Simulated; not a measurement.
# Wurtzite CdTe, cell of 4 atoms

What do PBEsol, HSE06 and r²SCAN give for the perfect crystal in this cell, and at what cost?

Method: density functional theory in the unnamed code, PAW datasets, plane waves.

**1. Starting point**

4 atoms (2 Cd, 2 Te); a = 4.584 Å, b = 4.584 Å, c = 7.513 Å, α = 90.00°, β = 90.00°, γ = 120.00°.

Plan of the steps: (2) PBEsol single point at a 6×6×3 mesh, on 8 threads of AMD EPYC 7R43; (3) HSE06 single point at a 6×6×3 mesh, on 8 threads of AMD EPYC 7R43; (4) r²SCAN single point at a 6×6×3 mesh, on 8 threads of AMD EPYC 7R43.

As a file:

```xyz
4
Lattice="4.5844 0.0000 0.0000 -2.2922 3.9702 0.0000 0.0000 0.0000 7.5134" Properties=species:S:1:pos:R:3 pbc="T T T"
Cd    0.0000    2.6468    0.0019
Cd    2.2922    1.3234    3.7586
Te    0.0000    2.6468    2.8156
Te    2.2922    1.3234    6.5723
```

**2. PBEsol on the given atoms**

in.yaml reads:

```yaml
crystal:
  lattice:
    - [4.584379, 0.000000, 0.000000]
    - [-2.292189, 3.970188, 0.000000]
    - [0.000000, 0.000000, 7.513377]
  atoms:
    - { symbol: Cd, position: [0.333333, 0.666667, 0.000249] }
    - { symbol: Cd, position: [0.666667, 0.333333, 0.500249] }
    - { symbol: Te, position: [0.333333, 0.666667, 0.374751] }
    - { symbol: Te, position: [0.666667, 0.333333, 0.874751] }
kpoints:
  mp_grid: { grid: [6, 6, 3] }
  band_path: { path: [VBM, CBM], npoints: 2 }
hamiltonian:
  xc: pbesol
scf:
  occupations: { method: fermi_dirac, width: 0.01 }
output:
  forces: true
  eigenvalues: true
  stress: true
  populations: true
```

On the command line:

```
$ dft run in.yaml --threads 8 --pin off --max-ram 17100MiB --runs-dir r --events-out ev --progress --plain
```

What it wrote:

```text
Pseudopotentials: kind: paw
Functional definition: PBEsol
  exchange = pbesol_x
  correlation = pbesol_c
Crystal: 4 atoms, lattice volume = 136.750 Å³
Basis set: ecut = 420 eV, 2707 PW (Γ), exchange–correlation on 64×64×108 points (8 copies of the dense FFT grid, shifted against one another)
Bands: 44, of which v1, the nominal top of the filled ones, is band 36 counted from 1 (35 counted from 0)
Symmetry: 12 space group operations
Space group: P63mc (ITA 186), of the structure as read, at distance tolerance 5.2e-5 Å
k-points: 14 of 108 (time reversal used)
Non-local potential: Cd, projectors of the file, l = 0: 3, l = 1: 2, l = 2: 2, l = 3: 1
Non-local potential: Te, projectors of the file, l = 0: 2, l = 1: 2, l = 2: 2, l = 3: 2
PAW form: soft (Blöchl's): semilocal exchange-correlation on the pseudo side does not see the compensation charge
PAW frozen core: Cd, regenerated for the run's functional, and the local potential with it (the file was generated under x = pbe(κ = 0.804, μ = 0.2195149727645171), c = pbe(β = 0.06672455060314922))
PAW frozen core: Te, regenerated for the run's functional, and the local potential with it (the file was generated under x = pbe(κ = 0.804, μ = 0.2195149727645171), c = pbe(β = 0.06672455060314922))
PAW one-centre angular grid: Cd, 590 points (default); XC on 64 Gauss nodes
PAW one-centre angular grid: Te, 590 points (default); XC on 64 Gauss nodes
Initial density: superposition of atomic densities (neutral atoms: chi_scale 0, normalization atom), corrected by the library's trained network
Initial wavefunctions: pseudopotential atomic-orbital guess
Functional: x = pbesol(κ = 0.804, μ = 0.12345679012345678), c = pbesol(β = 0.046)
SCF iter   1: F=—  HF=-30172.671920 eV  |F-HF|=—  |Δ(HF+E_count)|=         —  Δρ=3.66e-3  dr2=2.33e-2  ethr=1.77e-3  ⟨swp⟩=7.8  Hψ=2553  notcnv=0
preconditioner: auto → Resta (q_TF=auto, 2.452 Å⁻¹)  ε∞=3.9  [insulator: Δε(μ)=0.659 eV  Ē_g=11.265 eV  σ=0.010 eV  W_gap=1.00  n_scr=34 (ndim 8)  ℏωp=19.1 eV  f_vac=0.189  D(μ)=0.00/eV (n_scr^D=0)  ε∞_Penn≈3.9]
SCF iter   2: F=—  HF=-30172.665405 eV  |F-HF|=—  |Δ(HF+E_count)|=   6.51e-3  Δρ=1.53e-3  dr2=5.56e-3  ethr=3.23e-5  ⟨swp⟩=2.6  Hψ=1071  notcnv=0  defer=35
SCF iter   3: F=—  HF=-30172.664571 eV  |F-HF|=—  |Δ(HF+E_count)|=   8.34e-4  Δρ=3.64e-4  dr2=3.26e-4  ethr=7.72e-6  ⟨swp⟩=3.0  Hψ=970  notcnv=0  defer=35
SCF iter   4: F=—  HF=-30172.664721 eV  |F-HF|=—  |Δ(HF+E_count)|=   1.49e-4  Δρ=1.70e-4  dr2=7.00e-5  ethr=4.53e-7  ⟨swp⟩=2.0  Hψ=1029  notcnv=0  defer=35
SCF iter   5: F=—  HF=-30172.664811 eV  |F-HF|=—  |Δ(HF+E_count)|=   9.03e-5  Δρ=6.24e-5  dr2=9.93e-6  ethr=9.73e-8  ⟨swp⟩=2.0  Hψ=840  notcnv=0  defer=35
SCF iter   6: F=—  HF=-30172.664828 eV  |F-HF|=—  |Δ(HF+E_count)|=   1.66e-5  Δρ=2.20e-5  dr2=7.51e-7  ethr=1.38e-8  ⟨swp⟩=2.0  Hψ=833  notcnv=0  defer=35
SCF iter   7: F=-30172.664829 eV  HF=-30172.664829 eV  |F-HF|=5.72e-8  |Δ(HF+E_count)|=   1.26e-6  Δρ=6.48e-6  dr2=5.99e-8  ethr=1.39e-10  ⟨swp⟩=10.3  Hψ=2934  notcnv=0
SCF 1 converged in 7 iterations: F = -30172.664829 eV  dr2 = 5.99e-8
NSCF: frozen V_eff on 28 k-points
NSCF: frozen V_eff on 28 k-points
NSCF: frozen V_eff on 9 k-points
NSCF: frozen V_eff on 3 k-points
NSCF: frozen V_eff on 3 k-points
NSCF: frozen V_eff on 3 k-points
NSCF: frozen V_eff on 3 k-points
NSCF: frozen V_eff on 3 k-points
NSCF: frozen V_eff on 3 k-points
NSCF: frozen V_eff on 3 k-points
SCF converged after 7 iterations
Free energy (F): -30172.664829 eV
Harris-Foulkes:  -30172.664829 eV  (|F-HF|=5.72e-8)
Internal energy: -30172.664829 eV  (E = F + TS)
E sigma→0 (E₀):  -30172.664829 eV
Fermi energy:    7.622228 eV
--- Per-component energies (eV) ---
  E_band       = -1590.811959
  E_kinetic    = 1371.495182
  E_local      = -10887.764570  (includes V_loc(G=0)·N_el)
  E_nonlocal   = -542.346112
  E_hartree    = 5479.363754
  E_xc         = -597.160204
  E_vxc        = -649.821068  (∫ρ·V_xc dr)
  E_paw        = -17197.904788  (= ΣΔE_a)
  E_vpaw       = -1841.122039  (= ΣTr[D̂ρ^β])
  E_aug_tail   = -0.000286  (compensation charges beyond the density's cutoff)
  E_ewald      = -7799.781354
  E_core_change = 1.433550  (= ΣΔE_core)
  E_smearing   = -0.000000  (= −TS)
  E_closure    = -0.000000  (closes the sum)
  Σ components = -30172.664829   (vs F -30172.664829, Δ=0.00e0)
--- Forces (eV/Å), atoms counted from 1 ---
  atom   1  Cd     0.00000000     0.00000000    -0.00013696
  atom   2  Cd    -0.00000000    -0.00000000    -0.00013696
  atom   3  Te     0.00000000     0.00000000     0.00013737
  atom   4  Te    -0.00000000    -0.00000000     0.00013737
  max |Σ_I F_I| component: 8.19e-7 eV/Å
--- Stress (GPa, compression-positive) ---
       -0.008362       0.000000      -0.000000
       -0.000000      -0.008362      -0.000000
       -0.000000      -0.000000       0.011143
  P = ⅓ Tr σ = -0.0019 GPa (-0.019 kbar)
--- Band table (eV; the first three rows and the last of 14) ---
  k-point 0: bands = ["-94.7207", "-94.7207", "-55.8138", "-55.8138", "-55.8138", "-55.8138", "-55.8136", "-55.8135", "-28.7088", "-28.7087", "-28.7068", "-28.7068", "-28.7068", "-28.7068", "-28.6991", "-28.6991", "-28.6988", "-28.6988", "-3.9332", "-3.5287", "-0.9745", "-0.9683", "-0.9683", "-0.9209", "-0.9209", "-0.7330", "-0.7330", "-0.7000", "-0.7000", "-0.3730", "2.8164", "6.4761", "6.4761", "7.2053", "7.2753", "7.2753", "7.9622", "8.8300", "11.7694", "11.7694", "11.9960", "12.9588", "12.9588", "14.4594"]
  k-point 1: bands = ["-94.7207", "-94.7207", "-55.8138", "-55.8138", "-55.8138", "-55.8138", "-55.8135", "-55.8135", "-28.7088", "-28.7087", "-28.7068", "-28.7068", "-28.7068", "-28.7068", "-28.6991", "-28.6991", "-28.6989", "-28.6989", "-3.8298", "-3.6262", "-0.9584", "-0.9584", "-0.9348", "-0.9348", "-0.9000", "-0.7231", "-0.7231", "-0.7066", "-0.7066", "-0.6284", "3.6572", "5.4659", "6.6559", "6.6559", "7.0527", "7.0527", "9.0446", "9.1782", "11.8235", "11.9747", "11.9747", "12.5362", "12.5362", "13.4195"]
  k-point 2: bands = ["-94.7207", "-94.7207", "-55.8138", "-55.8138", "-55.8138", "-55.8138", "-55.8136", "-55.8135", "-28.7087", "-28.7087", "-28.7069", "-28.7068", "-28.7068", "-28.7067", "-28.6991", "-28.6991", "-28.6988", "-28.6987", "-3.8425", "-3.4896", "-0.9566", "-0.9500", "-0.9088", "-0.8958", "-0.8919", "-0.7424", "-0.7329", "-0.7127", "-0.6965", "-0.3186", "2.9463", "5.3777", "5.8026", "6.1473", "6.9790", "7.0671", "9.1669", "9.7538", "11.3988", "12.1231", "12.1895", "12.9175", "13.6458", "13.6975"]
  k-point 13: bands = ["-94.7207", "-94.7207", "-55.8138", "-55.8138", "-55.8138", "-55.8138", "-55.8135", "-55.8135", "-28.7085", "-28.7085", "-28.7068", "-28.7068", "-28.7068", "-28.7067", "-28.6989", "-28.6988", "-28.6988", "-28.6988", "-3.4334", "-3.4334", "-0.8954", "-0.8664", "-0.8664", "-0.8402", "-0.7354", "-0.7354", "-0.7345", "-0.7216", "-0.2259", "-0.2259", "3.0382", "3.0382", "4.4890", "5.1074", "5.8949", "5.8949", "10.4326", "10.4326", "11.3678", "12.8587", "12.8587", "13.1013", "14.6323", "14.6323"]
--- Löwdin populations: 4 sites ---
  site symbol       q [e]
     0     Cd     18.8616
     1     Cd     18.8616
     2     Te     16.9161
     3     Te     16.9161
  spilling = 0.006176 (of n_electrons = 72.000000)
```

It took 4.2 s on 8 threads of AMD EPYC 7R43, shared host; peak memory 0.72 GiB.

At a 6×6×3 mesh the filled levels end at 7.275 eV and the empty ones begin at 7.962 eV, a spacing of 0.69 eV.

Between the zone's band edges, which the band path joins, the gap is 0.687 eV.

**3. HSE06 single point**

in.yaml, as its differences from that of step 2:

```diff
@@ -14,3 +14,3 @@
 hamiltonian:
-  xc: pbesol
+  xc: hse06
 scf:
@@ -20,3 +20,2 @@
   eigenvalues: true
-  stress: true
   populations: true
```

On the command line:

```
$ dft run in.yaml --threads 8 --pin off --max-ram 17100MiB --runs-dir r --events-out ev --progress --plain
```

What it wrote:

```text
[... 1 set-up line as earlier in the session ...]
Functional definition: HSE06
  parameter a = 0.25
  parameter omega = 0.11/bohr
  exchange = pbe_x - a*pbe_x_sr(omega) + a*exact_x_sr(omega)
  correlation = pbe_c
Crystal: 4 atoms, lattice volume = 136.750 Å³
Basis set: ecut = 420 eV, 2707 PW (Γ), exchange–correlation on 64×64×108 points (8 copies of the dense FFT grid, shifted against one another)
Bands: 44, of which v1, the nominal top of the filled ones, is band 36 counted from 1 (35 counted from 0)
[... 2 set-up lines as earlier in the session ...]
k-points: 14 of 108 (time reversal used)
[... 9 set-up lines as earlier in the session ...]
Functional: x = pbe(κ = 0.804, μ = 0.2195149727645171), c = pbe(β = 0.06672455060314922), warm-up for x = pbe(κ = 0.804, μ = 0.2195149727645171) + 0.25 (exact − pbe) at short range (hse, ω = 0.20786987370883472 Å⁻¹), c = pbe(β = 0.06672455060314922); HSE06 as pw.x's `hse` composes it (authors' and Libxc's form: `xc: wpbeh`)
SCF iter   1: F=—  HF=-30470.597956 eV  |F-HF|=—  |Δ(HF+E_count)|=         —  Δρ=1.52e-3  dr2=6.59e-3  ethr=1.77e-3  ⟨swp⟩=9.9  Hψ=2676  notcnv=0
preconditioner: auto → none  [insulator: Δε(μ)=0.778 eV  Ē_g=11.378 eV  σ=0.010 eV  W_gap=1.00  n_scr=34 (ndim 8)  ℏωp=19.1 eV  f_vac=0.189  D(μ)=0.00/eV (n_scr^D=0)]
iter 2 solved again at ethr=2.51e-7 eV; its pass at ethr=9.16e-6 eV (dr2=1.80e-4 eV) is discarded
SCF iter   2: F=—  HF=-30470.596863 eV  |F-HF|=—  |Δ(HF+E_count)|=   1.09e-3  Δρ=3.59e-4  dr2=1.88e-4  ethr=2.51e-7  ⟨swp⟩=3.3  Hψ=3150  notcnv=0  defer=4
SCF iter   3: F=-30470.597039 eV  HF=-30470.596982 eV  |F-HF|=5.64e-5  |Δ(HF+E_count)|=   1.19e-4  Δρ=1.57e-4  dr2=4.08e-5  ethr=2.51e-7  ⟨swp⟩=3.1  Hψ=1608  notcnv=0  defer=2
SCF 1 stopped early in 3 iterations: F = -30470.597039 eV  dr2 = 4.08e-5
Initial density: handed on by an earlier stage of this run
Initial wavefunctions: those handed on with the density
Functional: x = pbe(κ = 0.804, μ = 0.2195149727645171) + 0.25 (exact − pbe) at short range (hse, ω = 0.20786987370883472 Å⁻¹), c = pbe(β = 0.06672455060314922); HSE06 as pw.x's `hse` composes it (authors' and Libxc's form: `xc: wpbeh`)
Exchange kernel: α = 0.2500, screened, ω = 0.2079 Å⁻¹, Wigner–Seitz truncation, v(0) = 1046.7905 eV·Å³, q-mesh 6×6×3, nearest image of the exchange supercell L = 22.54 Å, pair-density grid 24×24×36, without the augmentation charges, whose exchange is taken in its separable form by FFT convolution over the k-point mesh (sized by the pseudopotential files, 27×27×54 at the most), smooth part of the e [...]
Frozen-core exchange: fock
SCF iter   1: F=—  HF=-30487.236817 eV  |F-HF|=—  |Δ(HF+E_count)|=         —  Δρ=5.68e-3  dr2=3.33e-2  ethr=5.67e-7  ⟨swp⟩=7.7  Hψ=2933  notcnv=0
preconditioner: auto → none  [insulator: Δε(μ)=1.596 eV  Ē_g=13.203 eV  σ=0.010 eV  W_gap=1.00  n_scr=34 (ndim 8)  ℏωp=19.1 eV  f_vac=0.187  D(μ)=0.00/eV (n_scr^D=0)]
SCF iter   2: F=—  HF=-30487.228346 eV  |F-HF|=—  |Δ(HF+E_count)|=   8.47e-3  Δρ=1.99e-3  dr2=3.79e-3  ethr=5.67e-7  ⟨swp⟩=4.0  Hψ=2100  notcnv=0
SCF iter   3: F=—  HF=-30487.243176 eV  |F-HF|=—  |Δ(HF+E_count)|=   1.48e-2  Δρ=1.44e-3  dr2=1.72e-3  ethr=5.67e-7  ⟨swp⟩=4.4  Hψ=2120  notcnv=0
SCF iter   4: F=—  HF=-30487.242917 eV  |F-HF|=—  |Δ(HF+E_count)|=   2.59e-4  Δρ=4.21e-4  dr2=1.54e-4  ethr=5.67e-7  ⟨swp⟩=3.0  Hψ=1374  notcnv=0
SCF iter   5: F=—  HF=-30487.243187 eV  |F-HF|=—  |Δ(HF+E_count)|=   2.70e-4  Δρ=1.42e-4  dr2=2.47e-5  ethr=1.71e-7  ⟨swp⟩=4.3  Hψ=1520  notcnv=0
SCF iter   6: F=-30487.243181 eV  HF=-30487.243181 eV  |F-HF|=4.52e-7  |Δ(HF+E_count)|=   6.20e-6  Δρ=1.88e-5  dr2=2.83e-6  ethr=3.06e-8  ⟨swp⟩=3.0  Hψ=1359  notcnv=0
SCF 2 stopped early in 6 iterations: F = -30487.243181 eV  dr2 = 2.83e-6
  Residual-converged pass: ⟨swp⟩=4.0  Hψ=1706  notcnv=0  max |occ|·‖R‖ = 6.6e-6 eV (tolerance 6.7e-6 eV)  dr2=2.83e-6  dr2_onsite=5.72e-8  max |Δocc| = 0.0e0
[... from here the SCF cycle lines were not kept, up to the last twenty ...]
hybrid outer 1: dexx = +1.768e-2 eV, tail = 1.45e-4 eV
SCF iter   1: F=—  HF=-30487.243475 eV  |F-HF|=—  |Δ(HF+E_count)|=         —  Δρ=4.76e-5  dr2=2.04e-6  ethr=1.00e-6  ⟨swp⟩=4.4  Hψ=1316  notcnv=0
preconditioner: auto → none  [insulator: Δε(μ)=1.663 eV  Ē_g=13.147 eV  σ=0.010 eV  W_gap=1.00  n_scr=34 (ndim 8)  ℏωp=19.1 eV  f_vac=0.186  D(μ)=0.00/eV (n_scr^D=0)]
SCF iter   2: F=—  HF=-30487.243475 eV  |F-HF|=—  |Δ(HF+E_count)|=   1.74e-8  Δρ=1.85e-5  dr2=4.28e-7  ethr=2.70e-9  ⟨swp⟩=4.0  Hψ=1703  notcnv=0
SCF iter   3: F=—  HF=-30487.243475 eV  |F-HF|=—  |Δ(HF+E_count)|=   1.05e-7  Δρ=4.53e-6  dr2=7.12e-8  ethr=4.65e-10  ⟨swp⟩=3.2  Hψ=1395  notcnv=0
SCF iter   4: F=—  HF=-30487.243476 eV  |F-HF|=—  |Δ(HF+E_count)|=   4.29e-7  Δρ=3.10e-6  dr2=2.39e-8  ethr=1.35e-11  ⟨swp⟩=4.5  Hψ=2170  notcnv=0  defer=1
SCF iter   5: F=-30487.243476 eV  HF=-30487.243476 eV  |F-HF|=7.64e-11  |Δ(HF+E_count)|=   9.33e-9  Δρ=5.36e-7  dr2=6.31e-10  ethr=1.35e-11  ⟨swp⟩=4.0  Hψ=1472  notcnv=0
SCF 3 converged in 5 iterations: F = -30487.243476 eV  dr2 = 6.31e-10
  Residual-converged pass: ⟨swp⟩=3.0  Hψ=1344  notcnv=0  max |occ|·‖R‖ = 5.2e-7 eV (tolerance 6.3e-7 eV)  dr2=6.30e-10  dr2_onsite=5.94e-11  max |Δocc| = 0.0e0
hybrid outer 2: dexx = +7.673e-7 eV, tail = 5.15e-8 eV, Δε = 3.24e-3 eV (about 1.05e-4 eV left of the loop's levels), ΔF = 2.09e-3 eV/Å (tail 9.20e-4)
NSCF: frozen V_eff on 28 k-points
NSCF: frozen V_eff on 28 k-points
NSCF: frozen V_eff on 9 k-points
NSCF: frozen V_eff on 3 k-points
NSCF: frozen V_eff on 3 k-points
NSCF: frozen V_eff on 3 k-points
NSCF: frozen V_eff on 3 k-points
NSCF: frozen V_eff on 3 k-points
NSCF: frozen V_eff on 3 k-points
hybrid SCF converged: 2 outer / 11 inner (+3 warm-up), last move |dexx| = 7.67e-7 eV, tail = 5.15e-8 eV
Stability not checked: this state was not tested for a lower state beside it, because the functional holds exact exchange (a hybrid, or Hartree-Fock), whose exchange loop this test does not read (fock_operator; see scf.lower_state_search)
Free energy (F): -30487.243476 eV
Harris-Foulkes:  -30487.243476 eV  (|F-HF|=7.64e-11)
Internal energy: -30487.243476 eV  (E = F + TS)
E sigma→0 (E₀):  -30487.243476 eV
Fermi energy:    7.765692 eV
--- Per-component energies (eV) ---
  E_band       = -1763.141271
  E_kinetic    = 1372.719167
  E_local      = -10886.338245  (includes V_loc(G=0)·N_el)
  E_nonlocal   = -554.487517
  E_hartree    = 5495.546056
  E_xc         = -482.355134
  E_vxc        = -518.469536  (∫ρ·V_xc dr)
  E_exx        = -267.025097  (= α·E_x^exact, valence–valence)
  E_paw        = -17363.955631  (= ΣΔE_a)
  E_vpaw       = -1633.610920  (= ΣTr[D̂ρ^β])
  E_aug_tail   = -0.000291  (compensation charges beyond the density's cutoff)
  E_ewald      = -7799.781354
  E_core_change = -1.565429  (= ΣΔE_core)
  E_smearing   = -0.000000  (= −TS)
  E_closure    = -0.000000  (closes the sum)
  Σ components = -30487.243476   (vs F -30487.243476, Δ=0.00e0)
--- Forces (eV/Å), atoms counted from 1 ---
  atom   1  Cd     0.00000000     0.00000000     0.00205186
  atom   2  Cd    -0.00000000    -0.00000000     0.00205186
  atom   3  Te     0.00000000     0.00000000    -0.00214632
  atom   4  Te    -0.00000000    -0.00000000    -0.00214632
  max |Σ_I F_I| component: 1.89e-4 eV/Å
--- Band table (eV; the first three rows and the last of 14) ---
  k-point 0: bands = ["-100.4182", "-100.4182", "-60.1371", "-60.1371", "-60.1370", "-60.1370", "-60.1367", "-60.1365", "-31.3473", "-31.3473", "-31.3454", "-31.3454", "-31.3454", "-31.3454", "-31.3358", "-31.3358", "-31.3355", "-31.3355", "-5.2370", "-4.8518", "-2.7010", "-2.6952", "-2.6952", "-2.6485", "-2.6485", "-2.4590", "-2.4590", "-2.4293", "-2.4293", "-1.9880", "2.1971", "6.0791", "6.0791", "6.8597", "6.9308", "6.9308", "8.5936", "9.3836", "12.3215", "12.3215", "12.5631", "13.5756", "13.5756", "15.2323"]
  k-point 1: bands = ["-100.4182", "-100.4182", "-60.1371", "-60.1371", "-60.1370", "-60.1370", "-60.1366", "-60.1365", "-31.3473", "-31.3473", "-31.3454", "-31.3454", "-31.3454", "-31.3454", "-31.3357", "-31.3357", "-31.3356", "-31.3356", "-5.1318", "-4.9372", "-2.6853", "-2.6853", "-2.6620", "-2.6620", "-2.6052", "-2.4502", "-2.4502", "-2.4352", "-2.4352", "-2.2756", "3.1216", "5.1428", "6.2719", "6.2719", "6.6951", "6.6951", "9.6138", "9.7475", "12.3927", "12.5279", "12.5279", "13.1179", "13.1179", "14.1080"]
  k-point 2: bands = ["-100.4182", "-100.4182", "-60.1371", "-60.1370", "-60.1370", "-60.1370", "-60.1367", "-60.1365", "-31.3472", "-31.3472", "-31.3454", "-31.3454", "-31.3453", "-31.3453", "-31.3358", "-31.3357", "-31.3355", "-31.3354", "-5.1452", "-4.8171", "-2.6836", "-2.6775", "-2.6271", "-2.6248", "-2.6087", "-2.4677", "-2.4591", "-2.4400", "-2.4259", "-1.9183", "2.3466", "4.9589", "5.5143", "5.7333", "6.6223", "6.7093", "9.7131", "10.3023", "11.9464", "12.7046", "12.7747", "13.5365", "14.2399", "14.3089"]
  k-point 13: bands = ["-100.4182", "-100.4182", "-60.1370", "-60.1370", "-60.1368", "-60.1368", "-60.1366", "-60.1366", "-31.3470", "-31.3470", "-31.3454", "-31.3454", "-31.3453", "-31.3452", "-31.3355", "-31.3354", "-31.3354", "-31.3354", "-4.7666", "-4.7666", "-2.6214", "-2.5957", "-2.5957", "-2.5720", "-2.4618", "-2.4609", "-2.4609", "-2.4479", "-1.8039", "-1.8039", "2.4603", "2.4603", "3.9733", "4.6287", "5.4732", "5.4732", "11.0146", "11.0146", "11.8320", "13.5358", "13.5358", "13.6547", "15.4472", "15.4472"]
--- Löwdin populations: 4 sites ---
  site symbol       q [e]
     0     Cd     18.8040
     1     Cd     18.8040
     2     Te     16.9902
     3     Te     16.9902
  spilling = 0.005715 (of n_electrons = 72.000000)
```

Run time: 8.6 min. Hardware: 8 threads of AMD EPYC 7R43, shared host; peak memory 3.8 GiB.

At a 6×6×3 mesh the filled levels end at 6.931 eV and the empty ones begin at 8.594 eV, a spacing of 1.66 eV.

Between the zone's band edges, which the band path joins, the gap is 1.663 eV.

[end of part 1 of 2]
